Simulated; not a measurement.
# NiGeO3: from a guess to a relaxed structure

The task: take a trial cell of NiGeO3 to zero force and stress.

Program: an electronic-structure code. Level of theory: DFT PBE, scalar-relativistic, plane waves, PAW. These are calculated values, not measurements.

### Step 1. The structure to begin with

Symmetry: P4/mmm, No. 123, tetragonal system. Conventional cell: a = 3.753 Å, b = 3.753 Å, c = 3.941 Å, α = 90.00°, β = 90.00°, γ = 90.00°. Around Ni (site symmetry 4/mmm) lie 2 O at 1.97 Å. Ge (site symmetry 4/mmm) has 4 Ni at 2.65 Å and 8 O at 2.72 Å as nearest neighbours. O (site symmetry mmm) is surrounded by 6 O at 1.88 to 2.65 Å and 4 Ni at 2.72 Å and 4 Ge at 2.72 Å. Around O (site symmetry 4/mmm) lie 4 O at 1.88 Å and 2 Ni at 1.97 Å.

As a file:

```
Ni Ge O
1.0
     3.75347    0.00000    0.00000
     0.00000    3.75347    0.00000
     0.00000    0.00000    3.94055
Ni Ge O
1 1 3
Direct
  0.50000 0.50000 0.00000
  0.00000 0.00000 0.00000
  0.00000 0.50000 0.50000
  0.50000 0.00000 0.50000
  0.50000 0.50000 0.50000
```

The cell is invented: random cell by space group and Wyckoff sites (P4/mmm, No. 123). The dimensions are guesses.

### Step 2. The guess as it stands, on a coarse mesh

Contents of input.yaml:

```yaml
crystal:
  lattice:
    - [3.75346914, 0.0, 0.0]
    - [0.0, 3.75346914, 0.0]
    - [0.0, 0.0, 3.9405549]
  atoms:
    - { symbol: Ni, position: [0.5, 0.5, 0.0], spin: 2.0 }
    - { symbol: Ge, position: [0.0, 0.0, 0.0] }
    - { symbol: O, position: [0.0, 0.5, 0.5] }
    - { symbol: O, position: [0.5, 0.0, 0.5] }
    - { symbol: O, position: [0.5, 0.5, 0.5] }
basis:
  ecutwfc: 420
kpoints:
  mp_grid: { grid: [4, 4, 4] }
hamiltonian:
  xc: pbe
scf:
  occupations: { method: gaussian, width: 0.1 }
  lower_state_search: "off"
output:
  forces: true
  stress: true
  eigenvalues: true
  populations: true
magnetization:
  spin_polarized: true
```

On the command line:

```console
> dft run input.yaml --threads 1 --pin off --max-ram 2560MiB --backend cpu --events-out ev --progress --plain --runs-dir out
```

What it wrote, cut to the lines that bear on the results:

```text
Warning: RAYON_NUM_THREADS=1 ignored (pool sized by the plan → 1); use --threads N
[...]
Pseudopotentials: kind: paw
Pseudopotential: Ni, paw, valence charge 18, recommended cutoff 420 eV (normal), Ni.paw
Pseudopotential: Ge, paw, valence charge 14, recommended cutoff 420 eV (normal), Ge.paw
Pseudopotential: O, paw, valence charge 6, recommended cutoff 420 eV (normal), O.paw
Functional definition: PBE
[...]
Crystal: 5 atoms, lattice volume = 55.517 Å³
Basis set: ecut = 420 eV, 1053 PW (Γ), exchange–correlation on 54×54×54 points (8 copies of the dense FFT grid, shifted against one another)
Bands: 32, of which v1, the nominal top of the filled ones, is band 25 counted from 1 (24 counted from 0)
Symmetry: 16 space group operations
Space group: P4/mmm (ITA 123), of the structure as read, at distance tolerance 3.8e-5 Å
Magnetic group: BNS 123.339 (UNI 999), of the structure as read, at distance tolerance 3.8e-5 Å
k-points: 18 of 64
[...]
Starting moments: Σ|m| = 2 μB on 1 of 5 sites
[...]
SCF iter   1: F=—  HF=-11842.934898 eV  |F-HF|=—  |Δ(HF+E_count)|=         —  Δρ=3.15e-1 (↑1.24e-1 ↓3.15e-1)  dr2=1.02e2  dr2_m=7.51e0  M=0.084 μB ∫|m|=0.143 μB  β_m=0.30  ethr=3.10e-3  ⟨swp⟩=5.4  Hψ=4237  notcnv=0
[...]
spin=Collinear: Kerker preconditioning applied to the charge; magnetization (m = ρ↑ − ρ↓) channel mixes plain (no charge-response kernel on spin).
[...]
SCF converged after 19 iterations
Magnetization: 0.8154 μB (25.4077 up, 24.5923 down)
Absolute magnetization: 0.9116 μB (∫|ρ↑−ρ↓|, with the PAW one-centre terms)
Spin contamination: 0.0206 ħ² per cell (⟨S²⟩ above its minimum at these occupations)
Per-site moments (μB) at R_I (Å): [(0.4703642507533734, 0.812739448125), (-0.018869363735679563, 1.094817686270731), (0.13596248636007122, 0.774153010125), (0.1359624863600712, 0.774153010125), (0.05023319963129267, 0.774153010125)]
Free energy (F): -11826.544020 eV
[...]
E sigma→0 (E₀):  -11826.534830 eV
Entropy (-TS):   -0.018380 eV (-3.676 meV/atom)
Fermi energy:    9.351662 eV
[...]
--- Forces (eV/Å), atoms counted from 1 ---
  atom   1  Ni     0.00000000    -0.00000000     0.00000000
  atom   2  Ge     0.00000000     0.00000000     0.00000000
  atom   3  O      0.00000000     0.00000000     0.00000000
  atom   4  O      0.00000000     0.00000000     0.00000000
  atom   5  O      0.00000000     0.00000000     0.00000000
[...]
--- Stress (GPa, compression-positive) ---
        8.045633       0.000000       0.000000
        0.000000       8.045633       0.000000
        0.000000       0.000000     -24.732306
  P = ⅓ Tr σ = -2.8803 GPa (-28.803 kbar)
--- Band table (eV; the first three rows and the last of 36) ---
[...]
--- Löwdin populations: 5 sites ---
  site symbol       q [e]    m [muB]
     0     Ni     17.2067     0.4986
     1     Ge     13.5664    -0.0589
     2      O      6.4197     0.1572
     3      O      6.4197     0.1572
     4      O      6.2294     0.0657
  spilling = 0.003162 (of n_electrons = 50.000000)
```

Wall time 5.6 s (1 thread of Intel Xeon Platinum 8375C at 2.90GHz (Ice Lake), shared host); peak memory 0.41 GiB.

Per atom:

| atom | moment in the atom's sphere (μB) | Löwdin electrons |
| --- | --- | --- |
| Ni1 | 0.47 | 17.21 |
| Ge2 | -0.02 | 13.57 |
| O3 | 0.14 | 6.42 |
| O4 | 0.14 | 6.42 |
| O5 | 0.05 | 6.23 |

The Löwdin counts miss 0.16 of the 50 electrons, which the atomic orbitals do not span, so they are no charges.

From the probe: pressure -2.9 GPa, largest force 0.00 eV/Å, gap on this mesh none (metal). A cheap, loose relaxation comes first.

### Step 3. Rough relaxation on the coarse mesh

Changes to input.yaml since step 2:

```diff
@@ -27 +27,6 @@
   spin_polarized: true
+relax:
+  adjacent_minimum: "off"
+  f_tol: 0.04
+  max_steps: 70
+  cell: { stress_tol: 0.4 }
```

On the command line:

```console
> dft run input.yaml --threads 1 --pin off --max-ram 2560MiB --backend cpu --events-out ev --progress --plain --runs-dir out
```

What it wrote:

```text
Warning: RAYON_NUM_THREADS=1 ignored (pool sized by the plan → 1); use --threads N
Engine: dft, x86_64-unknown-linux-gnu
[... 5 set-up lines as earlier in the session ...]
  parameter kappa = 0.804
  parameter beta = 0.06672455060314922
  exchange = pbe_x(kappa = kappa, mu = beta*pi^2/3)
  correlation = pbe_c(beta = beta)
Crystal: 5 atoms, lattice volume = 55.517 Å³
Basis set: ecut = 420 eV, 1053 PW (Γ), exchange–correlation on 54×54×54 points (8 copies of the dense FFT grid, shifted against one another)
Bands: 32, of which v1, the nominal top of the filled ones, is band 25 counted from 1 (24 counted from 0)
[... 2 set-up lines as earlier in the session ...]
Magnetic group: BNS 123.339 (UNI 999), of the structure as read, at distance tolerance 3.8e-5 Å
k-points: 18 of 64
Non-local potential: Ni, projectors of the file, l = 0: 3, l = 1: 2, l = 2: 3, l = 3: 1
Non-local potential: Ge, projectors of the file, l = 0: 2, l = 1: 2, l = 2: 3, l = 3: 1
Non-local potential: O, projectors of the file, l = 0: 2, l = 1: 2, l = 2: 1
PAW form: soft (Blöchl's): semilocal exchange-correlation on the pseudo side does not see the compensation charge
PAW one-centre angular grid: Ni, 590 points (default); XC on 64 Gauss nodes
PAW one-centre angular grid: Ge, 590 points (default); XC on 64 Gauss nodes
PAW one-centre angular grid: O, 110 points (default); XC on 64 Gauss nodes
Initial density: superposition of atomic densities (chi_scale 0.1, normalization cell, long waves kept (reshape's long-wave potential 0.13 eV rms))
Starting moments: Σ|m| = 2 μB on 1 of 5 sites
Initial wavefunctions: pseudopotential atomic-orbital guess
Functional: x = pbe(κ = 0.804, μ = 0.2195149727645171), c = pbe(β = 0.06672455060314922)
SCF iter   1: F=—  HF=-11842.934898 eV  |F-HF|=—  |Δ(HF+E_count)|=         —  Δρ=3.15e-1 (↑1.24e-1 ↓3.15e-1)  dr2=1.02e2  dr2_m=7.51e0  M=0.084 μB ∫|m|=0.143 μB  β_m=0.30  ethr=3.10e-3  ⟨swp⟩=5.4  Hψ=4237  notcnv=0
preconditioner: auto → Kerker (q_TF=auto, 2.681 Å⁻¹)  [metal: Δε(μ)=0.042 eV  Ē_g=16.232 eV  σ=0.100 eV  W_gap=0.23  n_scr=18 (ndim 8)  ℏωp=32.3 eV  f_vac=0.000  D(μ)=2.16/eV (n_scr^D=18)]
spin=Collinear: Kerker preconditioning applied to the charge; magnetization (m = ρ↑ − ρ↓) channel mixes plain (no charge-response kernel on spin).
SCF iter   2: F=—  HF=-11827.993490 eV  |F-HF|=—  |Δ(HF+E_count)|=    1.49e1  Δρ=9.95e-2 (↑9.61e-2 ↓9.95e-2)  dr2=5.67e0  dr2_m=3.57e0  M=0.615 μB ∫|m|=0.848 μB  β_m=0.30  ethr=3.10e-3  ⟨swp⟩=4.0  Hψ=3194  notcnv=0  defer=45
Mixer restart at iter 2: flushing history
spin-set hold released at iteration 2 (the charge has settled, or the pull on large starting moments outlasts its swing): the magnetisation degrees of freedom join the quasi-Newton model from the next iteration; the mixer history was flushed
SCF iter   3: F=—  HF=-11827.123278 eV  |F-HF|=—  |Δ(HF+E_count)|=   8.70e-1  Δρ=9.30e-2 (↑5.48e-2 ↓9.30e-2)  dr2=4.64e0  dr2_m=2.26e0  M=0.665 μB ∫|m|=0.797 μB  β_m=0.54  ethr=3.10e-3  ⟨swp⟩=2.2  Hψ=2021  notcnv=0  defer=46
SCF iter   4: F=—  HF=-11826.974070 eV  |F-HF|=—  |Δ(HF+E_count)|=   1.49e-1  Δρ=6.82e-2 (↑6.82e-2 ↓6.72e-2)  dr2=6.01e0  dr2_m=2.80e-2  M=1.086 μB ∫|m|=1.215 μB  β_m=0.50  ethr=3.10e-3  ⟨swp⟩=2.1  Hψ=1678  notcnv=0  defer=49
SCF iter   5: F=—  HF=-11826.803392 eV  |F-HF|=—  |Δ(HF+E_count)|=   1.71e-1  Δρ=5.99e-2 (↑1.67e-2 ↓5.99e-2)  dr2=2.84e0  dr2_m=3.51e-1  M=0.755 μB ∫|m|=0.826 μB  β_m=0.41  ethr=3.10e-3  ⟨swp⟩=2.5  Hψ=2448  notcnv=0  defer=50
SCF iter   6: F=—  HF=-11826.556349 eV  |F-HF|=—  |Δ(HF+E_count)|=   2.47e-1  Δρ=2.12e-2 (↑2.12e-2 ↓2.04e-2)  dr2=6.31e-1  dr2_m=2.67e-3  M=0.853 μB ∫|m|=0.955 μB  β_m=0.62  ethr=3.10e-3  ⟨swp⟩=2.0  Hψ=1615  notcnv=0  defer=51
SCF iter   7: F=—  HF=-11826.548583 eV  |F-HF|=—  |Δ(HF+E_count)|=   7.77e-3  Δρ=8.28e-3 (↑8.28e-3 ↓7.96e-3)  dr2=9.74e-2  dr2_m=2.10e-3  M=0.798 μB ∫|m|=0.889 μB  β_m=0.65  ethr=1.26e-3  ⟨swp⟩=2.0  Hψ=1422  notcnv=0  defer=51
SCF iter   8: F=—  HF=-11826.545554 eV  |F-HF|=—  |Δ(HF+E_count)|=   3.03e-3  Δρ=7.55e-3 (↑3.06e-3 ↓7.55e-3)  dr2=5.57e-2  dr2_m=3.50e-3  M=0.778 μB ∫|m|=0.861 μB  β_m=0.82  ethr=1.95e-4  ⟨swp⟩=1.9  Hψ=1284  notcnv=0  defer=51
SCF iter   9: F=—  HF=-11826.545972 eV  |F-HF|=—  |Δ(HF+E_count)|=   4.18e-4  Δρ=6.09e-3 (↑2.89e-3 ↓6.09e-3)  dr2=3.31e-2  dr2_m=2.37e-3  M=0.805 μB ∫|m|=0.890 μB  β_m=0.73  ethr=1.11e-4  ⟨swp⟩=1.0  Hψ=1254  notcnv=0  defer=51
SCF iter  10: F=—  HF=-11826.544304 eV  |F-HF|=—  |Δ(HF+E_count)|=   1.67e-3  Δρ=2.50e-3 (↑7.01e-4 ↓2.50e-3)  dr2=4.74e-3  dr2_m=5.54e-4  M=0.818 μB ∫|m|=0.910 μB  β_m=0.77  ethr=6.62e-5  ⟨swp⟩=1.2  Hψ=1117  notcnv=0  defer=51
SCF iter  11: F=—  HF=-11826.544072 eV  |F-HF|=—  |Δ(HF+E_count)|=   2.32e-4  Δρ=5.15e-4 (↑5.15e-4 ↓4.68e-4)  dr2=2.33e-4  dr2_m=5.02e-5  M=0.821 μB ∫|m|=0.919 μB  β_m=0.81  ethr=9.47e-6  ⟨swp⟩=1.2  Hψ=1149  notcnv=0  defer=51
SCF iter  12: F=—  HF=-11826.544113 eV  |F-HF|=—  |Δ(HF+E_count)|=   4.12e-5  Δρ=3.39e-4 (↑3.39e-4 ↓3.28e-4)  dr2=1.91e-4  dr2_m=5.86e-6  M=0.817 μB ∫|m|=0.914 μB  β_m=0.68  ethr=4.66e-7  ⟨swp⟩=2.1  Hψ=1884  notcnv=0  defer=51
SCF iter  13: F=—  HF=-11826.544079 eV  |F-HF|=—  |Δ(HF+E_count)|=   3.40e-5  Δρ=2.54e-4 (↑1.02e-4 ↓2.54e-4)  dr2=3.47e-5  dr2_m=8.64e-6  M=0.817 μB ∫|m|=0.913 μB  β_m=0.81  ethr=3.81e-7  ⟨swp⟩=2.1  Hψ=1551  notcnv=0  defer=51
SCF iter  14: F=—  HF=-11826.544024 eV  |F-HF|=—  |Δ(HF+E_count)|=   5.54e-5  Δρ=3.31e-4 (↑1.23e-4 ↓3.31e-4)  dr2=8.91e-5  dr2_m=6.01e-6  M=0.817 μB ∫|m|=0.913 μB  β_m=0.81  ethr=6.94e-8  ⟨swp⟩=2.0  Hψ=1379  notcnv=0  defer=51
SCF iter  15: F=—  HF=-11826.544020 eV  |F-HF|=—  |Δ(HF+E_count)|=   4.10e-6  Δρ=5.36e-5 (↑5.29e-5 ↓5.36e-5)  dr2=3.95e-6  dr2_m=2.77e-7  M=0.816 μB ∫|m|=0.913 μB  β_m=0.75  ethr=6.94e-8  ⟨swp⟩=2.0  Hψ=1292  notcnv=0  defer=51
SCF iter  16: F=—  HF=-11826.544020 eV  |F-HF|=—  |Δ(HF+E_count)|=   3.66e-8  Δρ=3.03e-5 (↑1.38e-5 ↓3.03e-5)  dr2=3.04e-7  dr2_m=1.81e-7  M=0.816 μB ∫|m|=0.912 μB  β_m=0.83  ethr=7.90e-9  ⟨swp⟩=1.5  Hψ=1182  notcnv=0  defer=51
SCF iter  17: F=—  HF=-11826.544020 eV  |F-HF|=—  |Δ(HF+E_count)|=   7.58e-8  Δρ=2.42e-5 (↑7.27e-6 ↓2.42e-5)  dr2=3.05e-7  dr2_m=7.00e-8  M=0.816 μB ∫|m|=0.912 μB  β_m=0.89  ethr=2.00e-10  ⟨swp⟩=9.3  Hψ=4848  notcnv=0
iter 18 did not close the SCF: its close was put off for a magnetic moment that had not settled (scf_convergence_deferred on its scf_iter line)
SCF iter  18: F=-11826.544020 eV  HF=-11826.544020 eV  |F-HF|=5.39e-8  |Δ(HF+E_count)|=   5.05e-9  Δρ=6.62e-6 (↑5.99e-6 ↓6.62e-6)  dr2=6.26e-8  dr2_m=4.17e-9  M=0.815 μB ∫|m|=0.912 μB  β_m=0.86  ethr=2.00e-10  ⟨swp⟩=3.1  Hψ=3888  notcnv=0
SCF iter  19: F=-11826.544020 eV  HF=-11826.544020 eV  |F-HF|=3.95e-9  |Δ(HF+E_count)|=  4.11e-10  Δρ=2.44e-6 (↑2.44e-6 ↓1.88e-6)  dr2=5.95e-9  dr2_m=6.52e-10  M=0.815 μB ∫|m|=0.912 μB  ethr=1.25e-10  ⟨swp⟩=2.0  Hψ=3288  notcnv=0
SCF 1 converged in 19 iterations: F = -11826.544020 eV  dr2 = 5.95e-9
relax step   1: F+E_penalty+E_count = -11826.54401965 eV  Δ(F+E_penalty+E_count) = +0.000e0 eV  max|allowed force component| = 6.224e-29 eV/Å  Δτ_max = 0.0000 Å  P = -2.880 GPa  Ω = 55.517 Å³  (19 SCF iters, dr2 threshold 1.00e-7 eV, accepted)
[... from here on, the SCF cycles and remarks between the steps are left out ...]
relax step   2: F+E_penalty+E_count = -11826.96869975 eV  Δ(F+E_penalty+E_count) = -4.247e-1 eV  max|allowed force component| = 3.684e-29 eV/Å  Δτ_max = 0.0000 Å  P = -1.875 GPa  Ω = 55.344 Å³  energy of the carried Pulay correction = +2.191e-3 eV  (11 SCF iters, dr2 threshold 5.00e-7 eV, accepted)
relax step   3: F+E_penalty+E_count = -11827.30504252 eV  Δ(F+E_penalty+E_count) = -3.363e-1 eV  max|allowed force component| = 2.682e-30 eV/Å  Δτ_max = 0.0000 Å  P = +2.814 GPa  Ω = 54.483 Å³  energy of the carried Pulay correction = +7.439e-3 eV  (12 SCF iters, dr2 threshold 5.00e-7 eV, accepted)
relax step   4: F+E_penalty+E_count = -11827.51608520 eV  Δ(F+E_penalty+E_count) = -2.110e-1 eV  max|allowed force component| = 3.850e-29 eV/Å  Δτ_max = 0.0000 Å  P = +0.014 GPa  Ω = 57.180 Å³  energy of the carried Pulay correction = -1.745e-3 eV  (13 SCF iters, dr2 threshold 5.00e-7 eV, accepted)
relax step   5: F+E_penalty+E_count = -11827.51726604 eV  Δ(F+E_penalty+E_count) = -1.181e-3 eV  max|allowed force component| = 3.006e-29 eV/Å  Δτ_max = 0.0000 Å  P = +0.387 GPa  Ω = 57.284 Å³  energy of the carried Pulay correction = -1.906e-3 eV  (11 SCF iters, dr2 threshold 5.00e-7 eV, accepted)
relax step   6: F+E_penalty+E_count = -11827.51740360 eV  Δ(F+E_penalty+E_count) = -1.376e-4 eV  max|allowed force component| = 9.466e-30 eV/Å  Δτ_max = 0.0000 Å  P = +0.014 GPa  Ω = 57.355 Å³  energy of the carried Pulay correction = -2.263e-3 eV  (9 SCF iters, dr2 threshold 5.00e-7 eV, accepted)
relax step   7: F+E_penalty+E_count = -11827.58716574 eV  Δ(F+E_penalty+E_count) = -6.976e-2 eV  max|allowed force component| = 3.274e-29 eV/Å  Δτ_max = 0.0000 Å  P = +1.693 GPa  Ω = 57.355 Å³  stress off target by 2.65e0 GPa  SCF on the basis re-selected at this cell (its energy is not comparable with the rows above)  (12 SCF iters)
relax step   8: F+E_penalty+E_count = -11827.59703282 eV  Δ(F+E_penalty+E_count) = -9.867e-3 eV  max|allowed force component| = 4.733e-30 eV/Å  Δτ_max = 0.0000 Å  P = +0.506 GPa  Ω = 58.391 Å³  energy of the carried Pulay correction = -4.306e-3 eV  (14 SCF iters, dr2 threshold 5.00e-7 eV, accepted)
relax step   9: F+E_penalty+E_count = -11827.59627987 eV  Δ(F+E_penalty+E_count) = +7.529e-4 eV  max|allowed force component| = 9.309e-30 eV/Å  Δτ_max = 0.0000 Å  P = +0.013 GPa  Ω = 58.774 Å³  energy of the carried Pulay correction = -6.082e-3 eV  (11 SCF iters, dr2 threshold 5.00e-7 eV, accepted)
relax step  10: F+E_penalty+E_count = -11827.60256620 eV  Δ(F+E_penalty+E_count) = -6.286e-3 eV  max|allowed force component| = 2.998e-30 eV/Å  Δτ_max = 0.0000 Å  P = +0.059 GPa  Ω = 58.774 Å³  stress off target by 1.60e-1 GPa  SCF on the basis re-selected at this cell (its energy is not comparable with the rows above)  (7 SCF iters)
basis re-selected at this cell: Δ(F+E_penalty+E_count) = -6.286e-3 eV, ΔP = +0.046 GPa vs the last step (what re-selecting the basis moved, of the pressure what is left beyond the Pulay correction that the steps carried, after the strain that the cell walked since its last selection, with what the two solves' SCF thresholds leave and, on support functions, any second-order correction that the steps lacked; it is no measure of the basis error at this ecutwfc). This SCF's stress stands 1.60e-1 GPa from its target on what of the cell is left free (relax.cell.stress_tol is 4.00e-1 GPa) and its largest allowed force component is 3.00e-30 eV/Å (relax.f_tol is 4.00e-2 eV/Å): within both
SCF converged after 7 iterations
Magnetization: 0.6692 μB (25.3346 up, 24.6654 down)
Absolute magnetization: 0.8030 μB (∫|ρ↑−ρ↓|, with the PAW one-centre terms)
Spin contamination: 0.0302 ħ² per cell (⟨S²⟩ above its minimum at these occupations)
Per-site moments (μB) at R_I (Å): [(0.4636833450841503, 0.6999229623772338), (-0.008937372568517845, 1.1075367598220252), (0.024136038644005077, 0.8583388148593465), (0.024136038644004702, 0.8583388148593465), (0.061662151543219405, 0.6999229623772338)]
Free energy (F): -11827.602566 eV
Harris-Foulkes:  -11827.602566 eV  (|F-HF|=1.43e-9)
Internal energy: -11827.591888 eV  (E = F + TS)
E sigma→0 (E₀):  -11827.597227 eV
Entropy (-TS):   -0.010678 eV (-2.136 meV/atom)
Fermi energy:    8.848055 eV
--- Per-component energies (eV) ---
  E_band       = -589.896824
  E_kinetic    = 899.719210
  E_local      = -7610.529747  (includes V_loc(G=0)·N_el)
  E_nonlocal   = 1198.479463
  E_hartree    = 3150.827156
  E_xc         = -374.962161
  E_vxc        = -447.018454  (∫ρ·V_xc dr)
  E_paw        = -4115.575746  (= ΣΔE_a)
  E_vpaw       = -932.207065  (= ΣTr[D̂ρ^β])
  E_aug_tail   = 0.007742  (compensation charges beyond the density's cutoff)
  E_ewald      = -4975.557806
  E_smearing   = -0.010678  (= −TS)
  E_closure    = 0.000000  (closes the sum)
  Σ components = -11827.602566   (vs F -11827.602566, Δ=0.00e0)
--- Forces (eV/Å), atoms counted from 1 ---
  atom   1  Ni     0.00000000     0.00000000     0.00000000
  atom   2  Ge     0.00000000     0.00000000     0.00000000
  atom   3  O     -0.00000000     0.00000000     0.00000000
  atom   4  O     -0.00000000    -0.00000000     0.00000000
  atom   5  O     -0.00000000     0.00000000     0.00000000
  max |Σ_I F_I| component: 8.68e-30 eV/Å
--- Stress (GPa, compression-positive) ---
        0.159735       0.000000       0.000000
        0.000000       0.159735       0.000000
        0.000000       0.000000      -0.141462
  P = ⅓ Tr σ = 0.0593 GPa (0.593 kbar)
--- Band table (eV; the first three rows and the last of 36) ---
  k-point 0 ↑: bands = ["-94.7227", "-56.0895", "-54.6558", "-54.6558", "-16.1061", "-16.0844", "-16.0773", "-16.0747", "-16.0747", "-12.2533", "-7.8149", "-7.6807", "1.7444", "1.9222", "1.9222", "2.9080", "6.2297", "6.2297", "6.6730", "6.6730", "6.7433", "7.1588", "7.1660", "7.3502", "7.4647", "9.8816", "9.8816", "12.5992", "12.5992", "13.7090", "14.7606", "18.6314"]
[... 3 lines left out ...]
--- Relaxed structure (8 steps of the walk, 8 accepted, 2 SCFs on fresh bases) ---
  F+E_penalty+E_count = -11827.60256620 eV   max|allowed force component| = 2.998e-30 eV/Å   (the final SCF, on the basis selected at the relaxed cell)
  cell:  # Å, volume = 58.7741 Å³
    - [4.161642738711983, -3.789910641732884e-33, 0.0]
    - [-4.926883834252749e-33, 4.161642738711983, 0.0]
    - [0.0, 0.0, 3.3935658781926485]
  atoms:
    - { symbol: Ni, position: [0.5, 0.5, 0.0] }
    - { symbol: Ge, position: [-2.2023499127994932e-34, 4.652534342087572e-35, 0.0] }
    - { symbol: O, position: [1.206602336644796e-35, 0.5, 0.5] }
    - { symbol: O, position: [0.5, -1.8063959400350783e-35, 0.5] }
    - { symbol: O, position: [0.5, 0.5, 0.5] }
--- Löwdin populations: 5 sites ---
  site symbol       q [e]    m [muB]
     0     Ni     17.1178     0.5337
     1     Ge     13.3851    -0.0229
     2      O      6.5243     0.0242
     3      O      6.5243     0.0242
     4      O      6.3035     0.1091
  spilling = 0.002903 (of n_electrons = 50.000000)
```

It took 46 s on 1 thread of Intel Xeon Platinum 8375C at 2.90GHz (Ice Lake), shared host; peak memory 0.43 GiB.

Step by step:

```csv
step,energy from step 1 (eV/cell),largest force component (eV/Å),pressure (GPa),volume (Å³)
1,0.0000,0.0000,-2.88,55.52
2,-0.4247,0.0000,-1.88,55.34
3,-0.7610,0.0000,2.81,54.48
4,-0.9721,0.0000,0.01,57.18
5,-0.9732,0.0000,0.39,57.28
6,-0.9734,0.0000,0.01,57.35
7,-1.0431,0.0000,1.69,57.35
8,-1.0530,0.0000,0.51,58.39
9,-1.0523,0.0000,0.01,58.77
10,-1.0585,0.0000,0.06,58.77
```

Step 1 is the start. Steps 7, 10 each repeat the geometry before them on a plane-wave basis chosen anew, so the energy can jump there without any move.

|  | before | after | change |
| --- | --- | --- | --- |
| a (Å) | 3.753 | 4.162 | +10.9 % |
| b (Å) | 3.753 | 4.162 | +10.9 % |
| c (Å) | 3.941 | 3.394 | -13.9 % |
| volume (Å³/atom) | 11.10 | 11.75 | +5.9 % |
| shortest distance (Å) | 1.877 | 1.697 | -9.6 % |
| space group (0.01 Å) | P4/mmm | P4/mmm | same |

The run keeps the 16 symmetry operations of the start, so it could not have lowered the symmetry.

Per atom:

| atom | moment in the atom's sphere (μB) | Löwdin electrons |
| --- | --- | --- |
| Ni1 | 0.46 | 17.12 |
| Ge2 | -0.01 | 13.39 |
| O3 | 0.02 | 6.52 |
| O4 | 0.02 | 6.52 |
| O5 | 0.06 | 6.30 |

(Continued in part 2 of 2.)
